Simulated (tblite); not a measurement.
# CH3GeNS (Ge(NCS)H3) at IPEA1-xTB

What is the adiabatic ionisation energy of CH3GeNS (Ge(NCS)H3) at IPEA1-xTB? 

The results are computed with tblite 0.8.0.

7 further runs of the same task are left out: 2 that didn't finish, 5 set aside as unsound or not needed.

## (1) Starting point

CH3GeNS: 7 atoms, total charge 0, spin state singlet. SMILES: `[H][Ge]([H])([H])[N]=C=S`. Geometry: a GFN2-xTB relaxation, a rough one for these elements and not checked as a minimum. The run starts from this shape.

Bond lengths: Ge1–N2 1.784 Å, N2–C3 1.193 Å, C3–S4 1.551 Å, Ge1–H5 1.492 Å, Ge1–H6 1.492 Å, Ge1–H7 1.492 Å. Angles: Ge1–N2–C3 178.5°, N2–C3–S4 179.7°, N2–Ge1–H5 106.0°, N2–Ge1–H6 105.7°, N2–Ge1–H7 106.0°, H5–Ge1–H6 112.8°, H5–Ge1–H7 112.9°, H6–Ge1–H7 112.8°.

## (2) A structure relaxation at IPEA1-xTB

File script.py:

```python
import json
import numpy as np
from tblite.interface import Calculator
from scipy.optimize import minimize

symbols = ["Ge", "N", "C", "S", "H", "H", "H"]
numbers = np.array([32, 7, 6, 16, 1, 1, 1])
positions = np.array([
    [-0.001770, -0.001820, -1.152200],
    [-0.012380, 0.016690, 0.631590],
    [0.001870, 0.005300, 1.824730],
    [0.012550, -0.006210, 3.376120],
    [1.435630, -0.001150, -1.553940],
    [-0.720090, 1.236480, -1.572500],
    [-0.715810, -1.249290, -1.553800],
]) / 0.529177210903

calculator = Calculator("IPEA1-xTB", numbers, positions, charge=0, uhf=0)
calculator.set("verbosity", 0)
last, frames, energies, grads = [None], [], [], []

def fun(x):
    calculator.update(x.reshape(-1, 3))
    last[0] = calculator.singlepoint(last[0])
    return float(last[0].get('energy')), last[0].get('gradient').ravel()

def show(x):
    e, g = fun(x)
    frames.append(x.reshape(-1, 3).tolist())
    energies.append(e)
    grads.append(g.reshape(-1, 3).tolist())
    print(f"{len(energies) - 1:4d} {e:16.9f} {np.abs(g).max():12.3e} {np.linalg.norm(g):12.3e}")

print("step      energy/Eh       max grad     grad norm")
show(positions.ravel())
opt = minimize(fun, positions.ravel(), jac=True, method="BFGS", callback=show, options={"gtol": 0.0003, "maxiter": 500})
print("converged:", opt.success, "-", opt.message)
fun(opt.x)
res = last[0]
final = opt.x.reshape(-1, 3)
print("final geometry (angstrom)")
for s, p in zip(symbols, final * 0.529177210903):
    print(f"{s:<2} {p[0]:12.6f} {p[1]:12.6f} {p[2]:12.6f}")
print(f"total energy: {res.get('energy') * 627.5095:.8f} kcal/mol")
eps = np.atleast_2d(res.get("orbital-energies")) * 27.211386
occ = np.atleast_2d(res.get("orbital-occupations"))
filled = occ.sum(axis=0) if eps.shape[0] == 1 else occ[0]
homo = np.nonzero(filled > 0.5)[0].max()
print("  MO   occupation   energy/eV")
for i in range(max(0, homo - 4), min(eps.shape[1], homo + 5)):
    print(f"{i + 1:4d} {filled[i]:10.4f} {eps[0, i]:12.4f}")
mu = res.get("dipole") * 2.541746
print(f"|mu|: {np.linalg.norm(mu):.4f} D, components " + " ".join(f"{c:.4f}" for c in mu))
q = res.get("charges")
print("Charges:", " ".join(f"{s}{i + 1}={c:+.4f}" for i, (s, c) in enumerate(zip(symbols, q))))
out = {k: np.asarray(res.get(k)).tolist() for k in ("energy", "gradient", "charges", "dipole", "orbital-energies", "orbital-occupations")}
out.update(symbols=symbols, positions=(positions * 0.529177210903).tolist(), final=final.tolist(), frames=frames, step_energies=energies, grads=grads, success=bool(opt.success))
json.dump(out, open("results.json", "w"))
```

The run is started by

```bash
$ python script.py
```

The program printed:

```text
step      energy/Eh       max grad     grad norm
   0    -13.848611120    3.247e-02    4.485e-02
   1    -13.850128566    2.063e-02    3.169e-02
   2    -13.850971502    3.482e-02    4.287e-02
   3    -13.851441870    5.895e-03    1.099e-02
   4    -13.851539673    4.881e-03    8.820e-03
   5    -13.851689493    3.255e-03    6.219e-03
   6    -13.851797643    3.464e-03    6.482e-03
   7    -13.851852821    3.729e-03    6.646e-03
   8    -13.851939092    3.137e-03    5.847e-03
   9    -13.852016071    1.445e-03    3.311e-03
  10    -13.852032344    7.723e-04    1.293e-03
  11    -13.852034998    1.255e-04    2.266e-04
converged: True - Optimization terminated successfully.
final geometry (angstrom)
Ge    -0.001705    -0.001361    -1.181335
N     -0.014888     0.020153     0.667741
C      0.001553     0.003179     1.876879
S      0.014223    -0.006718     3.446227
H      1.424836    -0.002148    -1.596541
H     -0.714600     1.227024    -1.617002
H     -0.709419    -1.240128    -1.595970
total energy: -8692.28355580 kcal/mol
  MO   occupation   energy/eV
   7     2.0000     -15.7118
   8     2.0000     -15.0817
   9     2.0000     -15.0803
  10     2.0000     -12.0682
  11     2.0000     -12.0663
  12     0.0000      -7.3670
  13     0.0000      -7.3519
  14     0.0000      -6.7549
  15     0.0000      -6.0415
|mu|: 2.0313 D, components 0.0252 -0.0371 -2.0308
Charges: Ge1=-0.1900 N2=-0.1400 C3=+0.1964 S4=-0.1224 H5=+0.0855 H6=+0.0850 H7=+0.0854
```

It took 0.56 s on 1 thread of AMD EPYC 7R13 (Zen 3), shared host.

The path in brief:

| step | energy from the first frame kept (eV) | largest force (eV/Å) |
| --- | --- | --- |
| 0 | 0.0000 | 1.6699 |
| 1 | -0.0413 | 1.0609 |
| 2 | -0.0642 | 1.7907 |
| 3 | -0.0770 | 0.3032 |
| 4 | -0.0797 | 0.2511 |
| 5 | -0.0838 | 0.1674 |
| 6 | -0.0867 | 0.1846 |
| 7 | -0.0882 | 0.1933 |
| 8 | -0.0906 | 0.1618 |
| 9 | -0.0927 | 0.0744 |
| 10 | -0.0931 | 0.0399 |
| 11 | -0.0932 | 0.0077 |

After the run. Bond lengths: Ge1–N2 1.849 Å, N2–C3 1.209 Å, C3–S4 1.569 Å, Ge1–H5 1.486 Å, Ge1–H6 1.486 Å, Ge1–H7 1.486 Å. Angles: Ge1–N2–C3 178.1°, N2–C3–S4 179.5°, N2–Ge1–H5 106.6°, N2–Ge1–H6 106.3°, N2–Ge1–H7 106.6°, H5–Ge1–H6 112.3°, H5–Ge1–H7 112.3°, H6–Ge1–H7 112.3°.

## (3) The doublet cation, same level

File xtb_job.py:

```python
import json
import numpy as np
from tblite.interface import Calculator
from tblite.interface import symbols_to_numbers
from scipy.optimize import minimize

geometry = """
Ge    -0.001770    -0.001820    -1.152200
N     -0.012380     0.016690     0.631590
C      0.001870     0.005300     1.824730
S      0.012550    -0.006210     3.376120
H      1.435630    -0.001150    -1.553940
H     -0.720090     1.236480    -1.572500
H     -0.715810    -1.249290    -1.553800
"""
lines = [l.split() for l in geometry.strip().splitlines()]
symbols = [l[0] for l in lines]
numbers = np.array(symbols_to_numbers(symbols))
positions = np.array([l[1:4] for l in lines], float) / 0.529177210903

tb = Calculator("IPEA1-xTB", numbers, positions, charge=1, uhf=1)
tb.set("verbosity", 0)
last, frames, energies, grads = [None], [], [], []

def fun(x):
    tb.update(x.reshape(-1, 3))
    last[0] = tb.singlepoint(last[0])
    return float(last[0].get('energy')), last[0].get('gradient').ravel()

def show(x):
    e, g = fun(x)
    frames.append(x.reshape(-1, 3).tolist())
    energies.append(e)
    grads.append(g.reshape(-1, 3).tolist())
    print(f"{len(energies) - 1:4d} {e:16.9f} {np.abs(g).max():12.3e} {np.linalg.norm(g):12.3e}")

print("step      energy/Eh       max grad     grad norm")
show(positions.ravel())
opt = minimize(fun, positions.ravel(), jac=True, method="BFGS", callback=show, options={"gtol": 0.0003, "maxiter": 500})
print("converged:", opt.success, "-", opt.message)
fun(opt.x)
wfn = last[0]
final = opt.x.reshape(-1, 3)
print("final geometry (angstrom)")
for s, p in zip(symbols, final * 0.529177210903):
    print(f"{s:<2} {p[0]:12.6f} {p[1]:12.6f} {p[2]:12.6f}")
print(f"Energy: {wfn.get('energy'):.8f} Eh")
eps = np.atleast_2d(wfn.get("orbital-energies")) * 27.211386
occ = np.atleast_2d(wfn.get("orbital-occupations"))
filled = occ.sum(axis=0) if eps.shape[0] == 1 else occ[0]
homo = np.nonzero(filled > 0.5)[0].max()
print("  MO   occupation   energy/eV")
for i in range(max(0, homo - 4), min(eps.shape[1], homo + 5)):
    print(f"{i + 1:4d} {filled[i]:10.4f} {eps[0, i]:12.4f}")
mu = wfn.get("dipole") * 2.541746
print(f"|mu|: {np.linalg.norm(mu):.4f} D, components " + " ".join(f"{c:.4f}" for c in mu))
q = wfn.get("charges")
print("Charges:", " ".join(f"{s}{i + 1}={c:+.4f}" for i, (s, c) in enumerate(zip(symbols, q))))
out = {k: np.asarray(wfn.get(k)).tolist() for k in ("energy", "gradient", "charges", "dipole", "orbital-energies", "orbital-occupations")}
out.update(symbols=symbols, positions=(positions * 0.529177210903).tolist(), final=final.tolist(), frames=frames, step_energies=energies, grads=grads, success=bool(opt.success))
json.dump(out, open("results.json", "w"))
```

The run is started by

```bash
$ python xtb_job.py
```

The program printed:

```text
step      energy/Eh       max grad     grad norm
   0    -13.295917298    5.752e-02    1.036e-01
   1    -13.297271693    1.065e-01    1.435e-01
   2    -13.299587513    7.278e-02    9.642e-02
   3    -13.302673493    1.736e-02    2.493e-02
   4    -13.303409204    1.056e-02    1.474e-02
   5    -13.303609253    9.905e-03    1.338e-02
   6    -13.303698328    3.923e-03    6.156e-03
   7    -13.303713690    8.856e-04    1.509e-03
   8    -13.303716204    6.992e-04    1.018e-03
   9    -13.303717021    4.971e-04    7.423e-04
  10    -13.303717358    2.248e-04    4.261e-04
converged: True - Optimization terminated successfully.
final geometry (angstrom)
Ge    -0.001758    -0.001829    -1.249070
N     -0.011065     0.015482     0.654753
C      0.000617     0.005559     1.833673
S      0.013270    -0.006293     3.447346
H      1.458604    -0.000983    -1.555316
H     -0.732214     1.257187    -1.576175
H     -0.727453    -1.269123    -1.555212
Energy: -13.30371736 Eh
  MO   occupation   energy/eV
   7     2.0000     -21.1089
   8     2.0000     -19.1704
   9     2.0000     -19.1690
  10     1.5064     -17.8987
  11     1.4936     -17.8974
  12     0.0000     -12.8215
  13     0.0000     -12.8156
  14     0.0000     -11.7720
  15     0.0000     -11.2128
|mu|: 4.3028 D, components 0.0318 -0.0270 4.3026
Charges: Ge1=-0.0497 N2=+0.0035 C3=+0.2595 S4=+0.3069 H5=+0.1599 H6=+0.1598 H7=+0.1600
```

It took 0.54 s on 1 thread of AMD EPYC 7R13 (Zen 3), shared host.

Steps, from the record of the run:

| step | energy from the first frame kept (eV) | largest force (eV/Å) |
| --- | --- | --- |
| 0 | 0.0000 | 2.9581 |
| 1 | -0.0369 | 5.4769 |
| 2 | -0.0999 | 3.7428 |
| 3 | -0.1838 | 0.8929 |
| 4 | -0.2039 | 0.5434 |
| 5 | -0.2093 | 0.5101 |
| 6 | -0.2117 | 0.2023 |
| 7 | -0.2122 | 0.0458 |
| 8 | -0.2122 | 0.0403 |
| 9 | -0.2122 | 0.0305 |
| 10 | -0.2123 | 0.0162 |

After the run. Bond lengths: Ge1–N2 1.904 Å, N2–C3 1.179 Å, C3–S4 1.614 Å, Ge1–H5 1.492 Å, Ge1–H6 1.492 Å, Ge1–H7 1.492 Å. Angles: Ge1–N2–C3 178.7°, N2–C3–S4 179.9°, N2–Ge1–H5 102.1°, N2–Ge1–H6 102.1°, N2–Ge1–H7 102.2°, H5–Ge1–H6 115.7°, H5–Ge1–H7 115.7°, H6–Ge1–H7 115.7°.

## (4) What came out

Level: IPEA1-xTB.

```
                                                               quantity         value
                               singlet CH3GeNS: total energy at the end  -13.85203 Eh
                                         singlet CH3GeNS: dipole moment        2.03 D
                                           singlet CH3GeNS: HOMO energy     -12.07 eV
                                           singlet CH3GeNS: LUMO energy      -7.37 eV
                                         singlet CH3GeNS: HOMO–LUMO gap       4.70 eV
                                doublet cation: total energy at the end  -13.30372 Eh
                  doublet cation: HOMO energy (as the program lists it)     -17.90 eV
                  doublet cation: LUMO energy (as the program lists it)     -12.82 eV
adiabatic ionisation energy (to the doublet cation, no zero-point term)     14.920 eV
```

**Reading.** xTB total energies overstate such differences by several eV unless an empirical shift is taken off; none is applied here. The adiabatic ionisation energy (to the doublet cation, no zero-point term) is 14.92 eV (1440 kJ/mol). The optimisation (singlet CH3GeNS) took 11 steps and changed the energy by -0.093 eV. The optimisation (doublet cation) took 10 steps and changed the energy by -0.212 eV. Mulliken charges (doublet cation) run from -0.05 on Ge1 to +0.31 on S4.
